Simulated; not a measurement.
# TiH3: a trial structure relaxed, part 4 of 4

Aim: relax TiH3 from this start, Li3N type (P6/mmm, No. 191), and see where it ends.

DFT PBE, scalar-relativistic, plane waves, PAW.

**7. Probe: one point at the start (the lower structure)**

input.yaml

```yaml
crystal:
  lattice:
    - [1.552242282, 0.8961874993, 6.4750407509]
    - [-1.552242282, 0.8961874993, 6.4750407509]
    - [0.0, -1.7923749987, 6.4750407509]
  atoms:
    - { symbol: Ti, position: [0.1185280959, 0.1185280959, 0.1185280959] }
    - { symbol: Ti, position: [0.3086702438, 0.3086702438, 0.3086702438] }
    - { symbol: H, position: [0.2155163983, 0.2155163983, 0.2155163983] }
    - { symbol: H, position: [0.023312117, 0.023312117, 0.023312117] }
    - { symbol: H, position: [0.6196781153, 0.6196781153, 0.6196781153] }
    - { symbol: H, position: [0.4761392721, 0.4761392721, 0.4761392721] }
    - { symbol: H, position: [0.8038592796, 0.8038592796, 0.8038592796] }
    - { symbol: H, position: [0.9325666165, 0.9325666165, 0.9325666165] }
basis:
  ecutwfc: 420
kpoints:
  mp_grid: { grid: [6, 6, 6] }
hamiltonian:
  xc: pbe
scf:
  occupations: { method: gaussian, width: 0.1 }
  lower_state_search: "off"
output:
  forces: true
  stress: true
  eigenvalues: true
```

Run with:

```sh
$ dft run input.yaml --threads 1 --pin off --max-ram 2560MiB --backend cpu --events-out ev --progress --plain --runs-dir out
```

Log, cut to the lines that bear on the results:

```text
[...]
SCF converged after 8 iterations
Free energy (F): -5096.336215 eV
[...]
E sigma→0 (E₀):  -5096.327580 eV
Entropy (-TS):   -0.017271 eV (-2.159 meV/atom)
Fermi energy:    9.343527 eV
[...]
--- Forces (eV/Å), atoms counted from 1 ---
  atom   1  Ti     0.00000000    -0.00000000     0.04726702
  atom   2  Ti    -0.00000000     0.00000000    -0.00873218
  atom   3  H     -0.00000000     0.00000000    -0.00477128
[...]
  atom   6  H     -0.00000000     0.00000000    -0.00095885
  atom   7  H      0.00000000    -0.00000000     0.01613501
  atom   8  H     -0.00000000     0.00000000    -0.02674387
[...]
--- Stress (GPa, compression-positive) ---
        0.336125      -0.000000       0.000000
       -0.000000       0.336125       0.000000
        0.000000       0.000000      -0.436012
  P = ⅓ Tr σ = 0.0787 GPa (0.787 kbar)
--- Band table (eV; the first three rows and the last of 32) ---
[... band rows left out ...]
[...]
```

Wall time 3.1 s (1 thread of Intel Xeon Platinum 8488C (Sapphire Rapids), shared host); peak memory 0.38 GiB.

From the probe: pressure 0.1 GPa, largest force 0.05 eV/Å, gap on this mesh none (metal). The gap decides the next run's mesh: 12×12×12 points.

**8. Full relaxation (the lower structure)**

input.yaml: that of step 7 with these lines changed.

```diff
@@ -17,3 +17,3 @@
 kpoints:
-  mp_grid: { grid: [6, 6, 6] }
+  mp_grid: { grid: [12, 12, 12] }
 hamiltonian:
@@ -22,3 +22,2 @@
   occupations: { method: gaussian, width: 0.1 }
-  lower_state_search: "off"
 output:
@@ -27 +26,6 @@
   eigenvalues: true
+relax:
+  adjacent_minimum: "off"
+  f_tol: 0.01
+  max_steps: 80
+  cell: { stress_tol: 0.05 }
```

Run with:

```sh
$ dft run input.yaml --threads 1 --pin off --max-ram 2560MiB --backend cpu --events-out ev --progress --plain --runs-dir out
```

Log:

```text
Warning: RAYON_NUM_THREADS=1 ignored (pool sized by the plan → 1); use --threads N
basis.fft_grid_basis auto: the FFT boxes are laid along the combinations [[1, 0, -1], [0, 1, -1], [0, 0, 1]] of the cell's own vectors, 3.104, 3.104 and 6.719 Å long. The dense box has 24×24×45 points. Along the cell's own vectors, as sized, it would have 45×45×45, 3.52 times as many. Of the 6 symmetry operations that the crystal satisfies within crystal.symmetry.tolerance (time reversal apart; of a slab, those that keep its plane) the dense box along the cell's own vectors carries 6, and the one as laid loses 4 of those. basis.fft_grid_basis: typed keeps the cell's own vectors: state it where this run's energies or levels are differenced outside the engine with another run's, or held beside a run that keeps those vectors.
Engine: dft, x86_64-unknown-linux-gnu
Pseudopotentials: kind: paw
Pseudopotential: Ti, paw, valence charge 12, recommended cutoff 420 eV (normal), Ti.paw
Pseudopotential: H, paw, valence charge 1, recommended cutoff 420 eV (normal), H.paw
Functional definition: PBE
  parameter kappa = 0.804
  parameter beta = 0.06672455060314922
  exchange = pbe_x(kappa = kappa, mu = beta*pi^2/3)
  correlation = pbe_c(beta = beta)
Crystal: 8 atoms, lattice volume = 54.045 Å³
Basis set: ecut = 420 eV, 1053 PW (Γ), FFT grids on a1−a3, a2−a3, a3, exchange–correlation on 48×48×90 points (8 copies of the dense FFT grid, shifted against one another)
Bands: 23, of which v1, the nominal top of the filled ones, is band 15 counted from 1 (14 counted from 0)
Symmetry: 6 space group operations
Space group: R3m (ITA 160), of the structure as read, at distance tolerance 3.8e-5 Å
k-points: 189 of 1728 (time reversal used)
Non-local potential: Ti, projectors of the file, l = 0: 3, l = 1: 2, l = 2: 3, l = 3: 1
Non-local potential: H, projectors of the file, l = 0: 2, l = 1: 1
PAW form: soft (Blöchl's): semilocal exchange-correlation on the pseudo side does not see the compensation charge
PAW one-centre angular grid: Ti, 590 points (default); XC on 64 Gauss nodes
PAW one-centre angular grid: H, 110 points (default); XC on 64 Gauss nodes
Initial density: superposition of atomic densities (neutral atoms: chi_scale 0, normalization atom), corrected by the library's trained network
Initial wavefunctions: pseudopotential atomic-orbital guess
Functional: x = pbe(κ = 0.804, μ = 0.2195149727645171), c = pbe(β = 0.06672455060314922)
SCF iter   1: F=—  HF=-5096.415263 eV  |F-HF|=—  |Δ(HF+E_count)|=         —  Δρ=1.82e-2  dr2=4.75e-1  ethr=1.77e-3  ⟨swp⟩=4.9  Hψ=18322  notcnv=0
preconditioner: auto → Kerker (q_TF=auto, 2.473 Å⁻¹)  [metal: Δε(μ)=0.002 eV  Ē_g=6.787 eV  σ=0.100 eV  W_gap=0.01  n_scr=16 (ndim 8)  ℏωp=18.9 eV  f_vac=0.000  D(μ)=2.05/eV (n_scr^D=16)]
SCF iter   2: F=—  HF=-5096.382744 eV  |F-HF|=—  |Δ(HF+E_count)|=   3.25e-2  Δρ=1.02e-2  dr2=1.87e-1  ethr=1.58e-3  ⟨swp⟩=2.0  Hψ=6341  notcnv=0  defer=30
SCF iter   3: F=—  HF=-5096.360201 eV  |F-HF|=—  |Δ(HF+E_count)|=   2.25e-2  Δρ=1.99e-3  dr2=1.16e-2  ethr=6.24e-4  ⟨swp⟩=2.0  Hψ=5304  notcnv=0  defer=163
SCF iter   4: F=—  HF=-5096.358051 eV  |F-HF|=—  |Δ(HF+E_count)|=   2.15e-3  Δρ=7.85e-4  dr2=9.33e-4  ethr=3.88e-5  ⟨swp⟩=2.0  Hψ=4793  notcnv=0  defer=177
SCF iter   5: F=—  HF=-5096.357948 eV  |F-HF|=—  |Δ(HF+E_count)|=   1.03e-4  Δρ=2.59e-4  dr2=9.66e-5  ethr=3.11e-6  ⟨swp⟩=2.0  Hψ=5213  notcnv=0  defer=198
SCF iter   6: F=—  HF=-5096.357997 eV  |F-HF|=—  |Δ(HF+E_count)|=   4.94e-5  Δρ=6.64e-5  dr2=5.96e-6  ethr=3.22e-7  ⟨swp⟩=2.1  Hψ=5393  notcnv=0  defer=400
SCF iter   7: F=—  HF=-5096.357997 eV  |F-HF|=—  |Δ(HF+E_count)|=   6.24e-8  Δρ=2.15e-5  dr2=8.06e-7  ethr=1.99e-8  ⟨swp⟩=2.0  Hψ=5152  notcnv=0  defer=400
SCF iter   8: F=-5096.357997 eV  HF=-5096.357997 eV  |F-HF|=3.71e-8  |Δ(HF+E_count)|=   5.36e-8  Δρ=5.83e-6  dr2=5.07e-8  ethr=3.33e-10  ⟨swp⟩=6.4  Hψ=17228  notcnv=0
SCF 1 converged in 8 iterations: F = -5096.357997 eV  dr2 = 5.07e-8
relax step   1: F+E_penalty+E_count = -5096.35799703 eV  Δ(F+E_penalty+E_count) = +0.000e0 eV  max|allowed force component| = 5.534e-3 eV/Å  Δτ_max = 0.0000 Å  P = -0.005 GPa  Ω = 54.045 Å³  (8 SCF iters, dr2 threshold 1.00e-7 eV, accepted)
Initial density: handed on by an earlier stage of this run
Initial wavefunctions: pseudopotential atomic-orbital guess (no wavefunctions were taken with the density)
iter 1 solved again at ethr=3.39e-9 eV; its pass at ethr=3.10e-3 eV (dr2=1.02e-6 eV) is discarded
SCF iter   1: F=—  HF=-5096.357952 eV  |F-HF|=—  |Δ(HF+E_count)|=         —  Δρ=6.76e-6  dr2=4.85e-8  ethr=3.39e-9  ⟨swp⟩=3.3  Hψ=30157  notcnv=0
preconditioner: auto → Kerker (q_TF=auto, 2.473 Å⁻¹)  [metal: Δε(μ)=0.007 eV  Ē_g=6.866 eV  σ=0.100 eV  W_gap=0.04  n_scr=16 (ndim 8)  ℏωp=18.9 eV  f_vac=0.000  D(μ)=1.67/eV (n_scr^D=10)]
SCF iter   2: F=—  HF=-5096.357997 eV  |F-HF|=—  |Δ(HF+E_count)|=   4.49e-5  Δρ=3.92e-6  dr2=2.72e-8  ethr=1.62e-10  ⟨swp⟩=2.1  Hψ=7156  notcnv=0
SCF iter   3: F=—  HF=-5096.357997 eV  |F-HF|=—  |Δ(HF+E_count)|=   1.40e-9  Δρ=1.67e-6  dr2=3.91e-9  ethr=9.06e-11  ⟨swp⟩=1.1  Hψ=4368  notcnv=0
SCF iter   4: F=—  HF=-5096.357997 eV  |F-HF|=—  |Δ(HF+E_count)|=  5.03e-10  Δρ=8.87e-7  dr2=3.02e-10  ethr=1.30e-11  ⟨swp⟩=2.2  Hψ=5326  notcnv=0
iter 5 did not close the SCF: its close was put off for the readings that it lacked (scf_convergence_deferred on its scf_iter line)
SCF iter   5: F=-5096.357997 eV  HF=-5096.357997 eV  |F-HF|=8.19e-12  |Δ(HF+E_count)|=  1.40e-10  Δρ=3.55e-7  dr2=4.98e-11  ethr=1.01e-12  ⟨swp⟩=2.0  Hψ=5372  notcnv=0
SCF iter   6: F=-5096.357997 eV  HF=-5096.357997 eV  |F-HF|=4.55e-12  |Δ(HF+E_count)|=  2.82e-11  Δρ=8.38e-8  dr2=7.46e-12  ethr=1.00e-12  ⟨swp⟩=3.0  Hψ=12644  notcnv=0
SCF 2 converged in 6 iterations: F = -5096.357997 eV  dr2 = 7.46e-12
relax step   2: F+E_penalty+E_count = -5096.35799706 eV  Δ(F+E_penalty+E_count) = -3.321e-8 eV  max|allowed force component| = 5.734e-3 eV/Å  Δτ_max = 0.0000 Å  P = -0.005 GPa  Ω = 54.045 Å³  stress off target by 3.03e-2 GPa  SCF on the basis re-selected at this cell (its energy is not comparable with the rows above)  (6 SCF iters)
basis re-selected at this cell: Δ(F+E_penalty+E_count) = -3.321e-8 eV, ΔP = -0.000 GPa vs the last step (what re-selecting the basis moved, of the pressure what is left beyond the Pulay correction that the steps carried, after the strain that the cell walked since its last selection, with what the two solves' SCF thresholds leave and, on support functions, any second-order correction that the steps lacked; it is no measure of the basis error at this ecutwfc). This SCF's stress stands 3.03e-2 GPa from its target on what of the cell is left free (relax.cell.stress_tol is 5.00e-2 GPa) and its largest allowed force component is 5.73e-3 eV/Å (relax.f_tol is 1.00e-2 eV/Å): within both
SCF converged after 6 iterations
Free energy (F): -5096.357997 eV
Harris-Foulkes:  -5096.357997 eV  (|F-HF|=4.55e-12)
Internal energy: -5096.349635 eV  (E = F + TS)
E sigma→0 (E₀):  -5096.353816 eV
Entropy (-TS):   -0.008362 eV (-1.045 meV/atom)
Fermi energy:    9.259040 eV
--- Per-component energies (eV) ---
  E_band       = -415.602799
  E_kinetic    = 630.330095
  E_local      = -2094.969711  (includes V_loc(G=0)·N_el)
  E_nonlocal   = 21.584522
  E_hartree    = 844.543461
  E_xc         = -251.847961
  E_vxc        = -317.835549  (∫ρ·V_xc dr)
  E_paw        = -2097.139623  (= ΣΔE_a)
  E_vpaw       = -343.791711  (= ΣTr[D̂ρ^β])
  E_aug_tail   = -0.007324  (compensation charges beyond the density's cutoff)
  E_ewald      = -2148.843094
  E_smearing   = -0.008362  (= −TS)
  E_closure    = 0.000000  (closes the sum)
  Σ components = -5096.357997   (vs F -5096.357997, Δ=0.00e0)
--- Forces (eV/Å), atoms counted from 1 ---
  atom   1  Ti     0.00000000    -0.00000000     0.00573372
  atom   2  Ti    -0.00000000     0.00000000    -0.00323012
  atom   3  H     -0.00000000     0.00000000    -0.00023332
  atom   4  H      0.00000000     0.00000000    -0.00166536
  atom   5  H      0.00000000     0.00000000    -0.00064492
  atom   6  H     -0.00000000     0.00000000    -0.00245671
  atom   7  H     -0.00000000    -0.00000000     0.00081306
  atom   8  H      0.00000000    -0.00000000     0.00168375
  max |Σ_I F_I| component: 1.04e-7 eV/Å
--- Stress (GPa, compression-positive) ---
        0.007705      -0.000000       0.000000
       -0.000000       0.007705       0.000000
        0.000000       0.000000      -0.030276
  P = ⅓ Tr σ = -0.0050 GPa (-0.050 kbar)
--- Band table (eV; the first three rows and the last of 189) ---
  k-point 0: bands = ["-48.2214", "-47.8119", "-24.4836", "-24.3358", "-24.3358", "-24.0707", "-23.9324", "-23.9324", "-1.2319", "0.5573", "3.6634", "5.6107", "9.0180", "9.0180", "9.4069", "9.4069", "10.1811", "10.6766", "10.6766", "11.1429", "11.1429", "11.6890", "12.1339"]
  k-point 1: bands = ["-48.2185", "-47.8090", "-24.4795", "-24.3594", "-24.3407", "-24.0684", "-23.9559", "-23.9373", "-1.0726", "0.7106", "3.7189", "5.6083", "8.4269", "8.7015", "9.1346", "9.5219", "9.9103", "10.6300", "10.7670", "11.1285", "11.2368", "12.3701", "12.8801"]
  k-point 2: bands = ["-48.2107", "-47.8010", "-24.4687", "-24.4231", "-24.3538", "-24.0640", "-24.0180", "-23.9506", "-0.6114", "1.1488", "3.8651", "5.5829", "7.4167", "7.5414", "9.4582", "9.4685", "9.8463", "10.5176", "10.8063", "11.0850", "11.4601", "13.4383", "14.1356"]
  k-point 188: bands = ["-48.2214", "-47.8120", "-24.4760", "-24.3359", "-24.3359", "-24.0789", "-23.9324", "-23.9324", "-0.8082", "-0.1143", "3.8724", "5.7134", "9.0096", "9.0096", "9.4141", "9.4141", "10.4514", "10.5891", "10.5891", "11.2511", "11.2511", "11.8277", "12.1900"]
--- Relaxed structure (1 steps of the walk, 1 accepted, 1 SCFs on fresh bases) ---
  F+E_penalty+E_count = -5096.35799706 eV   max|allowed force component| = 5.734e-3 eV/Å   (the final SCF, on the basis selected at the relaxed cell)
  cell:  # Å, volume = 54.0446 Å³
    - [1.5522422819767159, 0.8961874993301095, 6.4750407509023065]
    - [-1.5522422819767159, 0.8961874993301095, 6.4750407509023065]
    - [0.0, -1.7923749987102193, 6.475040750895387]
  atoms:
    - { symbol: Ti, position: [0.11852809589999999, 0.11852809589999999, 0.11852809589999999] }
    - { symbol: Ti, position: [0.3086702438000001, 0.3086702438000001, 0.3086702438] }
    - { symbol: H, position: [0.2155163983, 0.2155163983, 0.21551639830000002] }
    - { symbol: H, position: [0.023312116999999993, 0.023312116999999993, 0.023312117] }
    - { symbol: H, position: [0.6196781153000002, 0.6196781153000002, 0.6196781153000002] }
    - { symbol: H, position: [0.4761392721, 0.4761392721, 0.4761392721] }
    - { symbol: H, position: [0.8038592796, 0.8038592796, 0.8038592795999999] }
    - { symbol: H, position: [0.9325666165000001, 0.9325666165000001, 0.9325666165] }
```

Run time: 51 s. Hardware: 1 thread of Intel Xeon Platinum 8488C (Sapphire Rapids), shared host; peak memory 0.57 GiB.

The steps of the relaxation:

```
step  energy from step 1 (eV/cell)  largest force component (eV/Å)  pressure (GPa)  volume (Å³)
   1                        0.0000                          0.0055            0.00        54.04
   2                        0.0000                          0.0057            0.00        54.04
```

Step 1 is the start. Step 2 repeats the geometry before it on a plane-wave basis chosen anew for that cell, so its energy need not be comparable with the rows above.

Lengths and angles in the start's conventional setting:

|  | before | after | change |
| --- | --- | --- | --- |
| a (Å) | 3.104 | 3.104 | 0.0 % |
| b (Å) | 3.104 | 3.104 | 0.0 % |
| c (Å) | 19.425 | 19.425 | 0.0 % |
| volume (Å³/atom) | 6.76 | 6.76 | 0.0 % |
| shortest distance (Å) | 1.763 | 1.763 | 0.0 % |
| space group (0.01 Å) | R3m | R3m | same |

Forces and stress were held to the start's 6 operations: a distortion of lower symmetry was not tested.

**9. Results**

The summary covers parts 1 to 4.

Formation energies count from the elements, computed with the same settings in runs not shown here.

Rows marked E are candidates relaxed earlier by the same steps.

```
candidate                               start  space group at the end  atoms  volume (Å³/atom)  energy above the lowest (meV/atom)  gap on the mesh (eV)  formation energy (eV/atom)
       A'                  from a rattle test                     R3m      8              6.76                                 0.0                  0.00                      -0.223
       E1  Cu3Au (L1_2) type (Pm-3m, No. 221)                   Pm-3m      4              5.99                                35.0                  0.00                      -0.188
        A         Li3N type (P6/mmm, No. 191)                  P6/mmm      4              8.16                               107.2                  0.00                      -0.116
```

**Reading.** A' (R3m) is lowest, 35 meV/atom under E1. The ranking holds among these candidates alone. With -0.22 eV/atom the lowest lies under the elements, which doesn't yet make it stable against other compounds of them.
